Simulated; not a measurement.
**CH2BClS: rigid scan of one bond length in Python**

How does the energy of CH2BClS change as one bond is stretched? Wanted for CH2BClS: a rigid scan of one bond length. SMILES: ClB1CS1.

All numbers are computed with an electronic-structure code, driven from Python. Level of theory: r2SCAN0/def2-SVP.

## (1) The structure

Bond lengths: Cl1–B2 1.867 Å, B2–C3 1.553 Å, B2–S4 1.987 Å, C3–S4 1.644 Å, C3–H5 1.142 Å, C3–H6 1.125 Å. Angles: Cl1–B2–C3 142.3°, Cl1–B2–S4 150.8°, C3–B2–S4 53.7°, B2–C3–S4 76.8°, B2–C3–H5 113.3°, B2–C3–H6 115.1°, S4–C3–H5 112.2°, S4–C3–H6 115.9°, H5–C3–H6 117.1°, B2–S4–C3 49.6°.

The script holds or builds the structure itself.

## (2) Script

ch2bcls_scan.py

```python
"""Stretching a bond of CH2BClS, the rest held rigid."""

import dft
import matplotlib.pyplot as plt
import numpy as np

BASIS_SET = "def2-SVP"
XC = "R2SCAN0"


def main() -> None:
    geometry_ang = [
        ("Cl", [-1.0017, -2.3374, 0.5314]),
        ("B", [-0.4244, -0.7456, -0.2542]),
        ("C", [0.421, 0.5266, 0.0265]),
        ("S", [-0.7891, 1.0843, -0.9361]),
        ("H", [1.4307, 0.5235, -0.5065]),
        ("H", [0.4057, 0.8846, 1.0927]),
    ]
    mol = dft.Crystal.molecule()
    for symbol, xyz in geometry_ang:
        mol = mol.atom(symbol, xyz)

    symbols = [site.symbol for site in mol.cartesian_sites]
    start = np.array([site.position_ang for site in mol.cartesian_sites])
    axis = (start[5] - start[2]) / np.linalg.norm(start[5] - start[2])
    moving = [5]
    lengths, energies = [0.96, 1.03, 1.12, 1.24, 1.41, 1.69, 2.02, 2.47], []
    for length in lengths:
        xyz = start.copy()
        xyz[moving] += (length - np.linalg.norm(start[5] - start[2])) * axis
        point = dft.Crystal.molecule()
        for symbol, place in zip(symbols, xyz):
            point = point.atom(symbol, place.tolist())
        job = (
            point.calculation()
            .basis(gaussian=BASIS_SET)
            .functional(XC)
            .spin("collinear")
        )
        summary = job.run(threads=1, pin="off").report
        energies.append(summary["free_energy_ev"])
        print(f"r = {length:6.3f} A  E = {energies[-1]:.5f} eV  <S^2> = {abs(summary['mean_field']['state']['spin_squared']):.3f}")

    print("energy above the lowest point (eV):", [round(e - min(energies), 3) for e in energies])
    plt.figure(figsize=(4.5, 3))
    plt.plot(lengths, np.array(energies) - min(energies), "o-")
    plt.xlabel("bond length (A)")
    plt.ylabel("E - E(min) (eV)")
    plt.tight_layout()
    plt.savefig("scan.png", dpi=100)


if __name__ == "__main__":
    main()
```

## (3) The calls as engine input

The engine receives this input (first run):

```yaml
crystal:
  periodic: [false, false, false]
  atoms:
    - { symbol: Cl, position_ang: [-1.0017, -2.3374, 0.5314] }
    - { symbol: B, position_ang: [-0.4244, -0.7456, -0.2542] }
    - { symbol: C, position_ang: [0.421, 0.5266, 0.0265] }
    - { symbol: S, position_ang: [-0.7891, 1.0843, -0.9361] }
    - { symbol: H, position_ang: [1.4307, 0.5235, -0.5065] }
    - { symbol: H, position_ang: [0.4079417068526548, 0.8321469899836329, 0.9364838008953893] }
basis:
  gaussian:
    orbitals: def2-SVP
hamiltonian:
  xc: r2scan0
magnetization:
  spin_polarized: true
```

## (4) Running it

Started as:

```console
$ python ch2bcls_scan.py
```

Standard output:

```text
r =  0.960 A  E = -25091.17515 eV  <S^2> = 0.000
r =  1.030 A  E = -25091.50764 eV  <S^2> = 0.000
r =  1.120 A  E = -25091.58742 eV  <S^2> = 0.000
r =  1.240 A  E = -25091.33760 eV  <S^2> = 0.000
r =  1.410 A  E = -25090.67148 eV  <S^2> = 0.000
r =  1.690 A  E = -25089.43604 eV  <S^2> = 0.000
r =  2.020 A  E = -25088.35436 eV  <S^2> = 0.473
r =  2.470 A  E = -25087.80533 eV  <S^2> = 0.834
energy above the lowest point (eV): [0.412, 0.08, 0.0, 0.25, 0.916, 2.151, 3.233, 3.782]
```

Wall time 84 s (1 thread of Arm Neoverse V1, shared host); peak memory 0.35 GiB.

## (5) What changed from run to run

The engine's inputs for some of the other runs:

Run 3, against run 1:

```diff
@@ -9 +9 @@
-    - { symbol: H, position_ang: [0.4079417068526548, 0.8321469899836329, 0.9364838008953893] }
+    - { symbol: H, position_ang: [0.4057653246614306, 0.8830714883142384, 1.0881477677112876] }
```

Run 5, against run 1:

```diff
@@ -9 +9 @@
-    - { symbol: H, position_ang: [0.4079417068526548, 0.8321469899836329, 0.9364838008953893] }
+    - { symbol: H, position_ang: [0.40182063193983675, 0.9753721415384609, 1.363038707565103] }
```

Run 6, against run 1:

```diff
@@ -9 +9 @@
-    - { symbol: H, position_ang: [0.4079417068526548, 0.8321469899836329, 0.9364838008953893] }
+    - { symbol: H, position_ang: [0.3980119631051944, 1.0644900136170206, 1.6284506494929247] }
```

## (6) Run by run

One row for each of the 8 runs:

```
run  distance (Å)  energy from run 3 (eV)  <S²>  SCF cycles  CPU time (s)
  1          0.96                  0.4123  0.00          27           8.5
  2          1.03                  0.0798  0.00          22             8
  3          1.12                  0.0000  0.00          22           7.6
  4          1.24                  0.2498  0.00          22             8
  5          1.41                  0.9159  0.00          24           8.4
  6          1.69                  2.1514  0.00          28           9.3
  7          2.02                  3.2331  0.47          32            13
  8          2.47                  3.7821  0.83          77            19
```

## (7) What came out

```
                  quantity     value
             runs compared         8
           range of energy  3.782 eV
lowest point, distance (Å)      1.12
```

The lowest point, at 1.12, lies inside the range. The ends stand 0.412 and 3.78 eV above it. Caveats:
- The rest of the molecule is held rigid at a force-field or estimated start geometry, and the basis set is modest; single-reference methods fail as a bond breaks.
